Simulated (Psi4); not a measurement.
**Si2H2OF2 (SMILES F[Si]1(F)O[SiH2]1) at CCSD/def2-SVP**

What is the vertical singlet–triplet gap of Si2H2OF2 at CCSD/def2-SVP? 

Program for the calculation: Psi4 1.11.

1 further run of the same task is left out (set aside as unsound or not needed). Runs told in other sessions of the task aren't counted.

### 1 The system as given

The species is Si2H2OF2 (7 atoms), meant as a singlet with charge 0. As SMILES, `F[Si]1(F)O[SiH2]1`. The shape is that of a PBE0-D4/def2-TZVP optimisation.

Bond lengths: F1–Si2 1.578 Å, Si2–F3 1.578 Å, Si2–O4 1.648 Å, Si2–Si5 2.174 Å, O4–Si5 1.718 Å, Si5–H6 1.482 Å, Si5–H7 1.482 Å. Some angles: F1–Si2–F3 105.1°, F1–Si2–O4 114.7°, F1–Si2–Si5 127.3°, F3–Si2–O4 114.7°, F3–Si2–Si5 127.3°, O4–Si2–Si5 51.2°, Si2–O4–Si5 80.4°, Si2–Si5–O4 48.4°, Si2–Si5–H6 124.7°, Si2–Si5–H7 124.7°.

### 2 The energy at CCSD/def2-SVP

The input, calc.py:

```python
import psi4

psi4.set_memory('2200 MB')
psi4.set_num_threads(1)
psi4.core.set_output_file('run.log', False)

molecule = psi4.geometry("""
F      0.424200    -1.612100     1.693800
Si     0.037900    -1.026000     0.280100
F     -0.194200    -2.288000    -0.639100
O      1.103500     0.077900    -0.322100
Si    -0.304800     1.058600    -0.232800
H     -0.202300     2.188800     0.720000
H     -0.802800     1.532800    -1.545500
symmetry c1
""")

psi4.set_options({
    'basis': 'def2-SVP',
    'puream': True,
    'e_convergence': 1e-09,
    'd_convergence': 1e-08,
    'scf_type': 'pk',
    'num_frozen_docc': 13,
})

e_tot = psi4.energy('ccsd')
print(f'total energy {e_tot:.8f} hartree = {e_tot * 27.211386:.5f} eV')
```

The run is started by

```
$ python calc.py
```

run.log, shortened:

```text
[...]
  Running in c1 symmetry.
[...]
  Nuclear repulsion =  309.676526440965517
[...]
  Multiplicity = 1
[...]
  Nalpha       = 28
  Nbeta        = 28
[...]
    Number of basis functions: 88
[...]
   @RHF iter   1:  -852.36430031073246   -7.02197e-01   6.34711e-03 DIIS/ADIIS
[...]
   @RHF iter  11:  -852.49667475187869   -1.12550e-11   5.82111e-09 DIIS
[...]
    Orbital Energies [Eh]
    ---------------------
    Doubly Occupied:
       1A    -68.878834     2A    -68.817364     3A    -26.306118
       4A    -26.306114     5A    -20.566796     6A     -6.237150
       7A     -6.185631     8A     -4.349902     9A     -4.349768
      10A     -4.347602    11A     -4.296673    12A     -4.295607
      13A     -4.294735    14A     -1.602947    15A     -1.580062
      16A     -1.335124    17A     -0.802088    18A     -0.745788
      19A     -0.735676    20A     -0.714427    21A     -0.697810
      22A     -0.677121    23A     -0.660470    24A     -0.637601
      25A     -0.575953    26A     -0.570932    27A     -0.487239
      28A     -0.388411
[...]
  @RHF Final Energy:  -852.49667475187869
   => Energetics <=
    Nuclear Repulsion Energy =            309.6765264409655174
    One-Electron Energy =               -1801.4585160334308966
    Two-Electron Energy =                 639.2853148405866932
    Total Energy =                       -852.4966747518786860
[...]
 Multipole Moments:
 ------------------------------------------------------------------------------------
     Multipole            Electronic (a.u.)      Nuclear  (a.u.)        Total (a.u.)
 ------------------------------------------------------------------------------------
 L = 1.  Multiply by 2.5417464519 to convert [e a0] to [Debye]
 Dipole X            :          0.3470434           -1.1641693           -0.8171260
 Dipole Y            :         -6.3387002            7.1914608            0.8527606
 Dipole Z            :          1.7440505           -1.7743852           -0.0303347
 Magnitude           :                                                    1.1814464
[...]
      * MP2 total energy                      = -853.230807508037174
[...]
      * CCSD total energy                     = -853.254741985775922
```

The script printed:

```text
total energy -853.25474199 hartree = -23218.24414 eV
```

Run time: 18 s. Hardware: 1 thread of Intel Xeon 6975P-C (Granite Rapids), shared host; peak memory 0.54 GiB.

### 3 The triplet

The input, f2h2osi2_ase.py:

```python
import numpy as np
from ase.calculators.psi4 import Psi4
from ase import Atoms

a = Atoms(['F', 'Si', 'F', 'O', 'Si', 'H', 'H'], positions=[
    [0.424200, -1.612100, 1.693800],
    [0.037900, -1.026000, 0.280100],
    [-0.194200, -2.288000, -0.639100],
    [1.103500, 0.077900, -0.322100],
    [-0.304800, 1.058600, -0.232800],
    [-0.202300, 2.188800, 0.720000],
    [-0.802800, 1.532800, -1.545500],
])
calc = Psi4(atoms=a, method='ccsd', basis='def2-SVP', memory='2200MB', num_threads=1, charge=0, multiplicity=3, label='calc', reference='uhf')
calc.psi4.set_options({'puream': True, 'e_convergence': 1e-09, 'd_convergence': 1e-08, 'scf_type': 'pk', 'num_frozen_docc': 13, 'maxiter': 100})
a.calc = calc

print(f'energy: {a.get_potential_energy():.6f} eV')
```

The run is started by

```
$ python f2h2osi2_ase.py
```

calc.dat, shortened:

```text
[...]
  Running in c1 symmetry.
[...]
  Nuclear repulsion =  309.676526440965517
[...]
  Multiplicity = 3
[...]
  Nalpha       = 29
  Nbeta        = 27
[...]
    Number of basis functions: 88
[...]
   @UHF iter   1:  -852.18652076415617   -5.24418e-01   6.18528e-03 DIIS/ADIIS
[...]
   @UHF iter  18:  -852.34894581289245   -2.50111e-12   4.90013e-09 DIIS
[...]
   @S^2 Observed:                2.016111365E+00
[...]
    Orbital Energies [Eh]
    ---------------------
    Alpha Occupied:
       1A    -68.889049     2A    -68.812228     3A    -26.309770
       4A    -26.309755     5A    -20.648022     6A     -6.256710
       7A     -6.186831     8A     -4.369542     9A     -4.363541
      10A     -4.363434    11A     -4.303574    12A     -4.294210
      13A     -4.292468    14A     -1.612342    15A     -1.589289
      16A     -1.416610    17A     -0.836811    18A     -0.793485
      19A     -0.750233    20A     -0.735183    21A     -0.713503
      22A     -0.686792    23A     -0.685678    24A     -0.666989
      25A     -0.621392    26A     -0.618872    27A     -0.498327
      28A     -0.497629    29A     -0.228973
    Alpha Virtual:
[...]
  @UHF Final Energy:  -852.34894581289245
   => Energetics <=
    Nuclear Repulsion Energy =            309.6765264409655174
    One-Electron Energy =               -1800.5454158120089687
    Two-Electron Energy =                 638.5199435581509988
    Total Energy =                       -852.3489458128924525
  UHF NO Occupations:
  HONO-2 :   27  A 1.9945580
  HONO-1 :   28  A 1.0000000
  HONO-0 :   29  A 1.0000000
  LUNO+0 :   30  A 0.0054420
  LUNO+1 :   31  A 0.0017126
[...]
 Multipole Moments:
 ------------------------------------------------------------------------------------
     Multipole            Electronic (a.u.)      Nuclear  (a.u.)        Total (a.u.)
 ------------------------------------------------------------------------------------
 L = 1.  Multiply by 2.5417464519 to convert [e a0] to [Debye]
 Dipole X            :          0.8409341           -1.1641693           -0.3232352
 Dipole Y            :         -6.6794448            7.1914608            0.5120159
 Dipole Z            :          1.7118582           -1.7743852           -0.0625270
 Magnitude           :                                                    0.6087290
[...]
      * MP2 total energy                      = -853.072431287996096
[...]
      * CCSD total energy                     = -853.097220172043308
```

Standard output:

```text
energy: -23213.957774 eV
```

It took 54 s on 1 thread of Intel Xeon 6975P-C (Granite Rapids), shared host; peak memory 0.54 GiB.

### 4 Outcome

At CCSD/def2-SVP, 13 core orbitals frozen:

| quantity | value |
| --- | --- |
| singlet: total energy | -853.25474 Eh |
| singlet: HOMO energy (Hartree–Fock orbitals) | -10.57 eV |
| singlet: LUMO energy (Hartree–Fock orbitals) | 2.12 eV |
| singlet: HOMO–LUMO gap (Hartree–Fock orbitals) | 12.69 eV |
| singlet: correlation energy (13 core orbitals frozen) | -758.1 mEh |
| singlet: T1 diagnostic | 0.014 |
| triplet: total energy | -853.09722 Eh |
| triplet: HOMO energy (Hartree–Fock orbitals) (highest over α and β) | -6.23 eV |
| triplet: LUMO energy (Hartree–Fock orbitals) (lowest over α and β) | -1.24 eV |
| triplet: correlation energy (13 core orbitals frozen) | -748.3 mEh |
| triplet: ⟨S²⟩ of the reference determinant | 2.016 |
| triplet: T1 diagnostic | 0.027 |
| vertical energy of the triplet above the singlet | 4.286 eV |

In words: At this shape the triplet lies 4.29 eV (414 kJ/mol) above the singlet.
